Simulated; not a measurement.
# An In vacancy in spinel MgIn2S4, 55 atoms, charge −3

Aim: the barrier for an atom's jump, from a relaxed start and a climbing-image band; single points by other levels frame it (PBEsol and HSE06).

All numbers are computed with an electronic-structure code (PAW, plane waves).

## 1. Starting point

55 atoms (8 Mg, 15 In, 32 S); a = 10.759 Å, b = 10.759 Å, c = 10.759 Å, α = 90.00°, β = 90.00°, γ = 90.00°. All atoms were shaken off their sites by about 0.02 Å along each axis. Defect site 1: (0.500, 0.500, 0.500).

Plan of the steps: (2) PBEsol relaxation at the single k point (¼, ¼, ¼), on 1 × NVIDIA GB300 Max-Q with 8 threads of Arm Neoverse-V2; (3) HSE06 single point at the single k point (¼, ¼, ¼), on 1 × NVIDIA GB300 Max-Q with 8 threads of Arm Neoverse-V2; (4) PBEsol band at the single k point (¼, ¼, ¼), on 1 × NVIDIA GB300 Max-Q with 8 threads of Arm Neoverse-V2; (5) HSE06 single point at the single k point (¼, ¼, ¼), on 1 × NVIDIA GB300 Max-Q with 8 threads of Arm Neoverse-V2.

## 2. Relaxation of the positions (PBEsol)

The input, in.yaml:

```yaml
crystal:
  lattice:
    - [10.758524, 0.000000, 0.000000]
    - [0.000000, 10.758524, 0.000000]
    - [0.000000, 0.000000, 10.758524]
  atoms:
    - { symbol: Mg, position: [0.876658, 0.376216, 0.375296] }
    - { symbol: Mg, position: [0.374777, 0.875426, 0.373631] }
    - { symbol: Mg, position: [0.376316, 0.375230, 0.875290] }
    - { symbol: Mg, position: [0.130348, 0.121219, 0.122916] }
    - { symbol: Mg, position: [0.875228, 0.876356, 0.874630] }
    - { symbol: Mg, position: [0.624475, 0.626106, 0.126015] }
    - { symbol: Mg, position: [0.626026, 0.123565, 0.624088] }
    - { symbol: Mg, position: [0.126297, 0.623826, 0.625207] }
    - { symbol: In, position: [0.499110, 0.998454, 0.000607] }
    - { symbol: In, position: [0.749308, 0.247137, 0.001775] }
    - { symbol: In, position: [0.748562, 0.997427, 0.247668] }
    - { symbol: In, position: [0.997710, 0.500310, 0.002338] }
    - { symbol: In, position: [0.247435, 0.748861, 0.999188] }
    - { symbol: In, position: [0.997725, 0.002153, 0.500636] }
    - { symbol: In, position: [0.249063, 0.249934, 0.502276] }
    - { symbol: In, position: [0.247893, 0.498886, 0.251672] }
    - { symbol: In, position: [0.498473, 0.250183, 0.249513] }
    - { symbol: In, position: [0.750963, 0.749753, 0.500732] }
    - { symbol: In, position: [0.250233, 0.000242, 0.751485] }
    - { symbol: In, position: [0.749432, 0.498349, 0.749067] }
    - { symbol: In, position: [0.001267, 0.751381, 0.248006] }
    - { symbol: In, position: [0.999790, 0.250090, 0.752741] }
    - { symbol: In, position: [0.501683, 0.747891, 0.750808] }
    - { symbol: S, position: [0.504310, 0.008717, 0.242670] }
    - { symbol: S, position: [0.743903, 0.244103, 0.242137] }
    - { symbol: S, position: [0.509389, 0.240504, 0.010184] }
    - { symbol: S, position: [0.742685, 0.009713, 0.006807] }
    - { symbol: S, position: [0.005818, 0.512067, 0.244193] }
    - { symbol: S, position: [0.242765, 0.739775, 0.243073] }
    - { symbol: S, position: [0.006727, 0.742787, 0.007906] }
    - { symbol: S, position: [0.245729, 0.506063, 0.007402] }
    - { symbol: S, position: [0.008994, 0.008799, 0.742925] }
    - { symbol: S, position: [0.243062, 0.241172, 0.747134] }
    - { symbol: S, position: [0.006709, 0.243056, 0.506580] }
    - { symbol: S, position: [0.242793, 0.005263, 0.505519] }
    - { symbol: S, position: [0.259523, 0.261679, 0.257716] }
    - { symbol: S, position: [0.489149, 0.493198, 0.254906] }
    - { symbol: S, position: [0.491635, 0.257024, 0.494040] }
    - { symbol: S, position: [0.258980, 0.492841, 0.493294] }
    - { symbol: S, position: [0.507667, 0.509477, 0.742690] }
    - { symbol: S, position: [0.743152, 0.745927, 0.744232] }
    - { symbol: S, position: [0.505207, 0.738123, 0.506700] }
    - { symbol: S, position: [0.743118, 0.510346, 0.508545] }
    - { symbol: S, position: [0.758182, 0.759119, 0.255360] }
    - { symbol: S, position: [0.992953, 0.992762, 0.259325] }
    - { symbol: S, position: [0.991632, 0.757008, 0.492116] }
    - { symbol: S, position: [0.757813, 0.994316, 0.493429] }
    - { symbol: S, position: [0.757484, 0.254960, 0.757285] }
    - { symbol: S, position: [0.994038, 0.493177, 0.757549] }
    - { symbol: S, position: [0.991196, 0.254758, 0.992453] }
    - { symbol: S, position: [0.755936, 0.490160, 0.992211] }
    - { symbol: S, position: [0.255975, 0.754952, 0.759550] }
    - { symbol: S, position: [0.493965, 0.992630, 0.757137] }
    - { symbol: S, position: [0.492965, 0.755537, 0.990047] }
    - { symbol: S, position: [0.260947, 0.991678, 0.992738] }
  symmetry: { detect: false }
kpoints:
  mp_grid: { grid: [1, 1, 1], shift: [0.25, 0.25, 0.25] }
hamiltonian:
  xc: pbesol
total_charge: -3
scf:
  occupations: { method: fermi_dirac, width: 0.01 }
relax:
  f_tol: 0.03
  max_steps: 80
  escape_saddle: false
  adjacent_minimum: "off"
output:
  forces: true
  eigenvalues: true
  populations: true
  charged_corrections: { epsilon: 13 }
```

Started as:

```bash
> dft run in.yaml --threads 8 --pin off --max-ram 118750MiB --runs-dir r --events-out ev --progress --plain --backend cuda --devices 0,
```

Further steps of the session: HSE06 single point; The band; Single point with HSE06.

Before running it: what results should come out? Wanted: for each run, top filled to lowest empty.

The runs gave:

| level | time | top filled to lowest empty (eV) |
| --- | --- | --- |
| PBEsol, relaxation | 6.6 s (GPU) | 1.97 |
| HSE06 | 26 s (GPU) | 3.04 |
| HSE06, at the band's top | 26 s (GPU) | 2.99 |

| quantity | value |
| --- | --- |
| relaxation | 5 recorded steps, 1.03 eV gained |
| largest shift | 0.19 Å (In16 and others alike) |
| barrier forwards, backwards | 0.64, 0.64 eV |
| jump | In by 3.45 Å |
| band iterations | 9 |
| top less start by HSE06 | 0.62 eV |

**Reading.** The relaxation lowers the energy by 1.03 eV; the largest shift is 0.19 Å (In16 and others alike). The PBEsol barrier is 0.64 eV forwards and 0.64 eV back, about 25 times kT at 300 K, without charge corrections. The cell's size and k points aren't converged for it. The top is a first-order saddle. On the same two geometries HSE06 gives 0.62 eV. At the same k points, PBEsol gives a spacing 1.07 eV smaller than the 3.04 eV of HSE06. In a defect cell this spacing can involve defect levels, so it need not be the gap.
